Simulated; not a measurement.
**Alloy of SiC and GeC (5 of 9 Si sites exchanged), 18 atoms**

How does this alloy cell relax, and what gap do PBEsol and HSE06 give?

All numbers are computed with an electronic-structure code (PAW, plane waves).

### Step 1. Starting point

18 atoms (5 Ge, 4 Si, 9 C); a = 9.476 Å, b = 9.476 Å, c = 15.000 Å, α = 90.00°, β = 90.00°, γ = 120.00°. All atoms were shaken off their sites by about 0.02 Å along each axis.

Steps to follow: (2) PBEsol cell relaxation at a 3×3×1 mesh, on 7 threads of Arm Neoverse-V2; (3) HSE06 single point at a 2×2×1 mesh, on 7 threads of Arm Neoverse-V2.

Coordinates:

```xyz
18
Lattice="9.4756 0.0000 0.0000 -4.7378 8.2061 0.0000 0.0000 0.0000 15.0000" Properties=species:S:1:pos:R:3 pbc="T T T"
Ge   -0.0192    1.7981    7.5102
Ge   -1.5921    4.5244    7.4801
Ge    1.5856    4.5856    7.5027
Ge    4.7259    4.5810    7.4982
Ge    3.1869    7.2833    7.4947
Si   -3.1240    7.3007    7.5218
Si    3.1550    1.8239    7.5017
Si   -0.0026    7.2862    7.5061
Si    6.3306    1.8118    7.5060
C     1.5775    0.9227    7.4738
C     0.0188    3.6661    7.4925
C    -1.5747    6.3855    7.5023
C     4.7327    0.9170    7.4525
C     3.1944    3.6351    7.4759
C     1.6002    6.4040    7.5005
C     7.9230    0.9178    7.4927
C     6.3468    3.6653    7.5430
C     4.7674    6.3682    7.4998
```

### Step 2. Relaxing cell and atoms with PBEsol

Input file in.yaml:

```yaml
crystal:
  lattice:
    - [9.475623, 0.000000, 0.000000]
    - [-4.737811, 8.206130, 0.000000]
    - [0.000000, 0.000000, 15.000000]
  atoms:
    - { symbol: Ge, position: [0.107536, 0.219122, 0.500683] }
    - { symbol: Ge, position: [0.107649, 0.551349, 0.498673] }
    - { symbol: Ge, position: [0.446740, 0.558804, 0.500177] }
    - { symbol: Ge, position: [0.777863, 0.558239, 0.499878] }
    - { symbol: Ge, position: [0.780096, 0.887543, 0.499645] }
    - { symbol: Si, position: [0.115143, 0.889666, 0.501453] }
    - { symbol: Si, position: [0.444089, 0.222265, 0.500115] }
    - { symbol: Si, position: [0.443674, 0.887892, 0.500406] }
    - { symbol: Si, position: [0.778487, 0.220788, 0.500399] }
    - { symbol: C, position: [0.222701, 0.112443, 0.498256] }
    - { symbol: C, position: [0.225356, 0.446748, 0.499501] }
    - { symbol: C, position: [0.222886, 0.778143, 0.500151] }
    - { symbol: C, position: [0.555329, 0.111745, 0.496834] }
    - { symbol: C, position: [0.558608, 0.442975, 0.498395] }
    - { symbol: C, position: [0.559073, 0.780390, 0.500033] }
    - { symbol: C, position: [0.892070, 0.111843, 0.499510] }
    - { symbol: C, position: [0.893125, 0.446652, 0.502868] }
    - { symbol: C, position: [0.891142, 0.776033, 0.499988] }
kpoints:
  mp_grid: { grid: [3, 3, 1] }
hamiltonian:
  xc: pbesol
scf:
  occupations: { method: fermi_dirac, width: 0.01 }
relax:
  f_tol: 0.03
  max_steps: 80
  escape_saddle: false
  adjacent_minimum: "off"
  cell: { fix: [c, alpha, beta] }
output:
  forces: true
  eigenvalues: true
  populations: true
```

Command:

```bash
$ dft run in.yaml --threads 7 --pin off --max-ram 13300MiB --runs-dir r --events-out ev --progress --plain
```

Output:

```text
Pseudopotentials: kind: paw
Functional definition: PBEsol
  exchange = pbesol_x
  correlation = pbesol_c
Crystal: 18 atoms, lattice volume = 1166.373 Å³
Basis set: ecut = 420 eV, 22815 PW (Γ), exchange–correlation on 128×128×216 points (8 copies of the dense FFT grid, shifted against one another)
Bands: 79, of which v1, the nominal top of the filled ones, is band 61 counted from 1 (60 counted from 0)
Symmetry: 1 space group operations
Space group: P1 (ITA 1), of the structure as read, at distance tolerance 1.1e-4 Å
k-points: 5 of 9 (time reversal used)
Non-local potential: Ge, projectors of the file, l = 0: 2, l = 1: 2, l = 2: 3, l = 3: 1
Non-local potential: Si, projectors of the file, l = 0: 2, l = 1: 2, l = 2: 2
Non-local potential: C, projectors of the file, l = 0: 2, l = 1: 2, l = 2: 1
PAW form: soft (Blöchl's): semilocal exchange-correlation on the pseudo side does not see the compensation charge
PAW frozen core: Ge, regenerated for the run's functional, and the local potential with it (the file was generated under x = pbe(κ = 0.804, μ = 0.2195149727645171), c = pbe(β = 0.06672455060314922))
PAW frozen core: Si, regenerated for the run's functional, and the local potential with it (the file was generated under x = pbe(κ = 0.804, μ = 0.2195149727645171), c = pbe(β = 0.06672455060314922))
PAW frozen core: C, regenerated for the run's functional, and the local potential with it (the file was generated under x = pbe(κ = 0.804, μ = 0.2195149727645171), c = pbe(β = 0.06672455060314922))
PAW one-centre angular grid: Ge, 590 points (default); XC on 64 Gauss nodes
PAW one-centre angular grid: Si, 110 points (default); XC on 64 Gauss nodes
PAW one-centre angular grid: C, 110 points (default); XC on 64 Gauss nodes
Initial density: superposition of atomic densities (neutral atoms: chi_scale 0, normalization atom), corrected by the library's trained network
Initial wavefunctions: pseudopotential atomic-orbital guess
Functional: x = pbesol(κ = 0.804, μ = 0.12345679012345678), c = pbesol(β = 0.046)
SCF iter   1: F=—  HF=-25961.284616 eV  |F-HF|=—  |Δ(HF+E_count)|=         —  Δρ=3.82e-3  dr2=2.08e-1  ethr=1.77e-3  ⟨swp⟩=8.2  Hψ=1875  notcnv=0  defer=4
preconditioner: auto → Resta (q_TF=auto, 1.873 Å⁻¹)  ε∞=1.9  [insulator: Δε(μ)=2.154 eV  Ē_g=9.927 eV  σ=0.010 eV  W_gap=1.00  n_scr=134 (ndim 8)  ℏωp=9.2 eV  f_vac=0.709  D(μ)=0.00/eV (n_scr^D=0)  ε∞_Penn≈1.9  vacuum switching on, ρ_ref=7.1e-3 e/Å³]
SCF iter   2: F=—  HF=-25961.243596 eV  |F-HF|=—  |Δ(HF+E_count)|=   4.10e-2  Δρ=1.05e-3  dr2=2.08e-2  ethr=1.70e-4  ⟨swp⟩=2.8  Hψ=667  notcnv=0  defer=53
SCF iter   3: F=—  HF=-25961.243971 eV  |F-HF|=—  |Δ(HF+E_count)|=   3.75e-4  Δρ=5.37e-4  dr2=5.01e-3  ethr=1.71e-5  ⟨swp⟩=2.0  Hψ=545  notcnv=0  defer=53
SCF iter   4: F=—  HF=-25961.245559 eV  |F-HF|=—  |Δ(HF+E_count)|=   1.59e-3  Δρ=3.14e-4  dr2=1.77e-3  ethr=4.11e-6  ⟨swp⟩=2.0  Hψ=557  notcnv=0  defer=53
SCF iter   5: F=—  HF=-25961.245501 eV  |F-HF|=—  |Δ(HF+E_count)|=   5.80e-5  Δρ=6.32e-5  dr2=7.48e-5  ethr=1.45e-6  ⟨swp⟩=2.0  Hψ=536  notcnv=0  defer=53
SCF iter   6: F=—  HF=-25961.245809 eV  |F-HF|=—  |Δ(HF+E_count)|=   3.09e-4  Δρ=2.30e-5  dr2=7.62e-6  ethr=6.13e-8  ⟨swp⟩=2.0  Hψ=709  notcnv=0  defer=53
SCF iter   7: F=—  HF=-25961.245822 eV  |F-HF|=—  |Δ(HF+E_count)|=   1.23e-5  Δρ=7.13e-6  dr2=1.04e-6  ethr=6.25e-9  ⟨swp⟩=2.0  Hψ=647  notcnv=0  defer=53
SCF iter   8: F=—  HF=-25961.245822 eV  |F-HF|=—  |Δ(HF+E_count)|=   6.35e-7  Δρ=2.69e-6  dr2=1.28e-7  ethr=8.49e-10  ⟨swp⟩=2.0  Hψ=647  notcnv=0  defer=53
SCF iter   9: F=-25961.245822 eV  HF=-25961.245822 eV  |F-HF|=9.20e-10  |Δ(HF+E_count)|=   1.04e-7  Δρ=1.11e-6  dr2=2.15e-8  ethr=8.20e-11  ⟨swp⟩=18.4  Hψ=1988  notcnv=0
SCF 1 converged in 9 iterations: F = -25961.245822 eV  dr2 = 2.15e-8
relax step   1: F+E_penalty+E_count = -25961.24582247 eV  Δ(F+E_penalty+E_count) = +0.000e0 eV  max|allowed force component| = 2.743e0 eV/Å  Δτ_max = 0.0000 Å  P = +0.116 GPa  Ω = 1166.373 Å³  fix = [c, alpha, beta]  reactions: c -0.007 GPa; alpha +0.007, beta +0.018 GPa/rad  (9 SCF iters, dr2 threshold 1.00e-7 eV, accepted)
[... 15 lines left out ...]
relax step   2: F+E_penalty+E_count = -25961.73035187 eV  Δ(F+E_penalty+E_count) = -4.845e-1 eV  max|allowed force component| = 1.296e0 eV/Å  Δτ_max = 0.0793 Å  P = -0.046 GPa  Ω = 1167.533 Å³  energy of the carried Pulay correction = -3.404e-4 eV  fix = [c, alpha, beta]  reactions: c -0.005 GPa; alpha -0.002, beta -0.003 GPa/rad  (8 SCF iters, dr2 threshold 1.80e-6 eV, accepted)
[... 5 lines left out ...]
relax step   3: F+E_penalty+E_count = -25961.87708824 eV  Δ(F+E_penalty+E_count) = -1.467e-1 eV  max|allowed force component| = 3.693e-2 eV/Å  Δτ_max = 0.0604 Å  P = -0.004 GPa  Ω = 1166.138 Å³  energy of the carried Pulay correction = +6.888e-5 eV  fix = [c, alpha, beta]  reactions: c -0.002 GPa; alpha +0.000, beta +0.000 GPa/rad  (7 SCF iters, dr2 threshold 1.80e-6 eV, accepted)
[... 11 lines left out ...]
relax step   4: F+E_penalty+E_count = -25961.87743702 eV  Δ(F+E_penalty+E_count) = -3.488e-4 eV  max|allowed force component| = 6.820e-3 eV/Å  Δτ_max = 0.0044 Å  P = -0.001 GPa  Ω = 1166.049 Å³  energy of the carried Pulay correction = +9.511e-5 eV  fix = [c, alpha, beta]  reactions: c -0.002 GPa; alpha -0.000, beta +0.000 GPa/rad  (6 SCF iters, dr2 threshold 8.52e-8 eV, accepted)
[... 10 lines left out ...]
relax step   5: F+E_penalty+E_count = -25961.87733111 eV  Δ(F+E_penalty+E_count) = +1.059e-4 eV  max|allowed force component| = 6.816e-3 eV/Å  Δτ_max = 0.0000 Å  P = -0.001 GPa  Ω = 1166.049 Å³  fix = [c, alpha, beta]  reactions: c -0.000 GPa; alpha -0.000, beta +0.000 GPa/rad  stress off target by 1.70e-2 GPa on what of the cell is left free  SCF on the basis re-selected at this cell (its energy [...]
SCF converged after 5 iterations
Free energy (F): -25961.877331 eV
Harris-Foulkes:  -25961.877331 eV  (|F-HF|=1.33e-8)
Internal energy: -25961.877331 eV  (E = F + TS)
E sigma→0 (E₀):  -25961.877331 eV
Fermi energy:    -1.186980 eV
--- Per-component energies (eV) ---
  E_band       = -1903.602433
  E_kinetic    = 1521.592515
  E_local      = -47922.281859  (includes V_loc(G=0)·N_el)
  E_nonlocal   = 2459.989246
  E_hartree    = 22363.468456
  E_xc         = -1017.233611
  E_vxc        = -1037.252983  (∫ρ·V_xc dr)
  E_paw        = -12758.361042  (= ΣΔE_a)
  E_vpaw       = -1652.589309  (= ΣTr[D̂ρ^β])
  E_aug_tail   = 0.001899  (compensation charges beyond the density's cutoff)
  E_ewald      = 9386.041237
  E_core_change = 4.905828  (= ΣΔE_core)
  E_smearing   = -0.000000  (= −TS)
  E_closure    = -0.000000  (closes the sum)
  Σ components = -25961.877331   (vs F -25961.877331, Δ=0.00e0)
--- Forces (eV/Å), atoms counted from 1 ---
  atom   1  Ge    -0.00026464    -0.00323232     0.00022746
  atom   2  Ge    -0.00242075     0.00016322    -0.00078074
  atom   3  Ge    -0.00119642    -0.00145318     0.00031251
  atom   4  Ge    -0.00131126    -0.00222312     0.00015460
  atom   5  Ge    -0.00168133    -0.00143957     0.00129096
  atom   6  Si    -0.00681585    -0.00379924    -0.00038595
  atom   7  Si    -0.00138284    -0.00123399    -0.00087586
  atom   8  Si    -0.00086678    -0.00148761     0.00075239
  atom   9  Si    -0.00257701    -0.00175637    -0.00071633
  atom  10  C      0.00281489     0.00257621     0.00103372
  atom  11  C      0.00097960     0.00095895     0.00039653
  atom  12  C      0.00292852     0.00202354    -0.00032126
  atom  13  C      0.00526129     0.00363043     0.00038736
  atom  14  C      0.00123708     0.00070693     0.00101491
  atom  15  C      0.00044902     0.00179547    -0.00094024
  atom  16  C      0.00067584     0.00175973    -0.00035710
  atom  17  C      0.00165711     0.00100471    -0.00032244
  atom  18  C      0.00251291     0.00200634    -0.00087079
  max |Σ_I F_I| component: 6.04e-7 eV/Å
--- Stress (GPa, compression-positive) ---
        0.008151       0.011078      -0.000000
        0.011078      -0.012075       0.000000
       -0.000000       0.000000      -0.000300
  P = ⅓ Tr σ = -0.0014 GPa (-0.014 kbar)
--- Band table (eV; the first three rows and the last of 5) ---
  k-point 0: bands = [... 49 lower levels ..., "-4.9152", "-4.8047", "-4.3923", "-4.3727", "-4.3352", "-4.3063", "-4.3005", "-4.2615", "-3.4980", "-3.4604", "-2.3457", "-2.3375", "-0.0359", "-0.0294", "0.6534", "1.1579", "1.4069", "1.4476", "1.6053", "1.6228", "1.6769", "1.8657", "1.8682", "1.9216", ... 6 higher levels ...]
[... 3 lines left out ...]
--- Relaxed structure (4 steps of the walk, 4 accepted, 1 SCFs on fresh bases) ---
  F+E_penalty+E_count = -25961.87733111 eV   max|allowed force component| = 6.816e-3 eV/Å   (the final SCF, on the basis selected at the relaxed cell)
  cell:  # Å, volume = 1166.0490 Å³
    - [9.472775626656333, -0.0017521441034564836, 2.5093825178172347e-115]
    - [-4.7379047147397015, 8.207193170265052, -8.297609493118145e-116]
    - [3.9723760397874124e-115, 7.767306462076546e-116, 15.0]
  atoms:
    - { symbol: Ge, position: [0.11221110102998424, 0.22032175440893217, 0.4998085994069063] }
    - { symbol: Ge, position: [0.11220296204858665, 0.5576577053280902, 0.49987210429618184] }
[... 16 atoms left out; the next input holds them all, rounded ...]
--- Löwdin populations: 18 sites ---
  site symbol       q [e]
     0     Ge     13.0426
     1     Ge     13.0426
     2     Ge     13.0481
     3     Ge     13.0487
     4     Ge     13.0487
     5     Si      2.9138
     6     Si      2.9100
     7     Si      2.9100
     8     Si      2.9098
     9      C      4.9559
    10      C      4.8769
    11      C      4.9559
    12      C      4.9986
    13      C      4.9130
    14      C      4.9130
    15      C      4.9162
    16      C      4.9162
    17      C      4.9107
  spilling = 0.006306 (of n_electrons = 122.000000)
```

It took 41 s on 7 threads of Arm Neoverse-V2, shared host; peak memory 2.5 GiB.

Step by step (solves on a freshly chosen basis count as rows, and their energies jump a little):

```csv
accepted step,energy change (eV),largest force component (eV/Å),SCF cycles,pressure (GPa)
1,0.000,2.744,9,0.12
2,-0.485,1.296,8,-0.05
3,-0.631,0.037,7,0.00
4,-0.632,0.007,6,0.00
5,-0.631,0.007,5,0.00
```

Largest shifts, less the median shift:

```csv
atom,shift (Å),dx,dy,dz
C17,0.091,-0.022,-0.078,-0.042
C10,0.075,0.059,-0.038,0.025
C16,0.072,-0.069,0.022,0.007
C15,0.067,-0.066,0.007,0.000
C14,0.063,-0.028,-0.051,0.023
Ge2,0.053,0.010,0.048,0.020
C12,0.051,0.006,0.051,-0.002
C18,0.049,0.028,0.041,0.000
```

|  | before | after | change |
| --- | --- | --- | --- |
| a (Å) | 9.476 | 9.473 | -0.03 % |
| b (Å) | 9.476 | 9.477 | +0.01 % |
| c (Å) | 15.000 | 15.000 | +0.00 % |
| volume (Å³/atom) | 64.798 | 64.780 | -0.03 % |

At a 3×3×1 mesh the filled levels end at -2.337 eV and the empty ones begin at -0.036 eV, a spacing of 2.30 eV.

The top filled level lies 5.00 eV and the lowest empty level 2.69 eV below the vacuum level.

### Step 3. HSE06 single point

Input file in.yaml:

```yaml
crystal:
  lattice:
    - [9.472776, -0.001752, 0.000000]
    - [-4.737905, 8.207193, 0.000000]
    - [0.000000, 0.000000, 15.000000]
  atoms:
    - { symbol: Ge, position: [0.112211, 0.220322, 0.499809] }
    - { symbol: Ge, position: [0.112203, 0.557658, 0.499872] }
    - { symbol: Ge, position: [0.446223, 0.555998, 0.499799] }
    - { symbol: Ge, position: [0.778966, 0.554514, 0.499842] }
    - { symbol: Ge, position: [0.778973, 0.890230, 0.499821] }
    - { symbol: Si, position: [0.115538, 0.890649, 0.499842] }
    - { symbol: Si, position: [0.445652, 0.219117, 0.499806] }
    - { symbol: Si, position: [0.445653, 0.892302, 0.499832] }
    - { symbol: Si, position: [0.775514, 0.220640, 0.499857] }
    - { symbol: C, position: [0.227165, 0.108171, 0.499786] }
    - { symbol: C, position: [0.222933, 0.444347, 0.499808] }
    - { symbol: C, position: [0.227167, 0.784745, 0.499864] }
    - { symbol: C, position: [0.556589, 0.111170, 0.499826] }
    - { symbol: C, position: [0.553090, 0.437168, 0.499775] }
    - { symbol: C, position: [0.553097, 0.781679, 0.499837] }
    - { symbol: C, position: [0.886723, 0.114885, 0.499841] }
    - { symbol: C, position: [0.886714, 0.437590, 0.499891] }
    - { symbol: C, position: [0.897156, 0.781455, 0.499856] }
kpoints:
  mp_grid: { grid: [2, 2, 1] }
hamiltonian:
  xc: hse06
scf:
  occupations: { method: fermi_dirac, width: 0.01 }
output:
  forces: true
  eigenvalues: true
  populations: true
  eigenstates: { kpoints: [[0, 0, 0]], e_range: [-4.0, 4.0], localisation: true }
```

Command:

```bash
$ dft run in.yaml --threads 7 --pin off --max-ram 13300MiB --runs-dir r --events-out ev --progress --plain
```

Only the run's report was kept, not its log:

```csv
item,value
plane waves,22807
k points,4
bands,79
electrons,122
SCF iterations,17
outer exchange loops,2
free energy (eV),-26271.7905
E at zero smearing (eV),-26271.7905
Fermi energy (eV),-1.133
largest force (eV/Å),0.073 on atom 12
```

It took 2.4 min on 7 threads of Arm Neoverse-V2, shared host; peak memory 3.8 GiB.

Top filled level -2.696 eV, lowest empty level 0.428 eV: 3.12 eV apart at a 2×2×1 mesh.

The largest force by HSE06 is only 0.07 eV/Å (on C12), so the positions lie close to this level's own in this cell.

Planar mean of the electrostatic potential energy along c, from the vacuum level:

(z (Å), v (eV)): (0.00, 0.00), (0.28, 0.00), (0.56, 0.00), (0.69, 0.00), (0.97, 0.00), (1.25, 0.00), (1.53, 0.00), (1.81, 0.00), (2.08, 0.00), (2.22, 0.00), (2.50, 0.00), (2.78, 0.00), (3.06, 0.00), (3.33, 0.00), (3.47, 0.00), (3.75, 0.00), (4.03, 0.00), (4.31, 0.00), (4.58, -0.01), (4.72, -0.02), (5.00, -0.04), (5.28, -0.10), (5.56, -0.22), (5.83, -0.50), (6.11, -1.14), (6.25, -1.71), (6.53, -3.83), (6.81, -8.57), (7.08, -16.42), (7.36, -23.09), (7.50, -24.10), (7.78, -20.17), (8.06, -12.09), (8.33, -5.69), (8.61, -2.52), (8.75, -1.69), (9.03, -0.75), (9.31, -0.33), (9.58, -0.14), (9.86, -0.06), (10.14, -0.03), (10.28, -0.02), (10.56, -0.01), (10.83, 0.00), (11.11, 0.00), (11.39, 0.00), (11.53, 0.00), (11.81, 0.00), (12.08, 0.00), (12.36, 0.00), (12.64, 0.00), (12.78, 0.00), (13.06, 0.00), (13.33, 0.00), (13.61, 0.00), (13.89, 0.00), (14.17, 0.00), (14.31, 0.00), (14.58, 0.00), (14.86, 0.00)

The top filled level lies 5.35 eV and the lowest empty level 2.22 eV below the vacuum level.

### Step 4. Outcome

| level | time | k points | top filled to lowest empty (eV) | top filled below vacuum (eV) |
| --- | --- | --- | --- | --- |
| PBEsol, relaxation | 41 s (7 CPU threads) | 3×3×1 | 2.30 | 5.00 |
| HSE06 | 2.4 min (7 CPU threads) | 2×2×1 | 3.12 | 5.35 |

| quantity | value |
| --- | --- |
| relaxation | 5 recorded steps, 0.63 eV gained |
| largest shift | 0.09 Å (C17) |
| relaxed cell | a = 9.473 Å, b = 9.477 Å, c = 15.000 Å, α = 90.00°, β = 90.00°, γ = 120.01° |

The relaxation lowers the energy by 0.63 eV; the largest shift is 0.09 Å (C17), while the volume changes by -0.0 %. Rows on different k points differ by sampling as well as by level. 
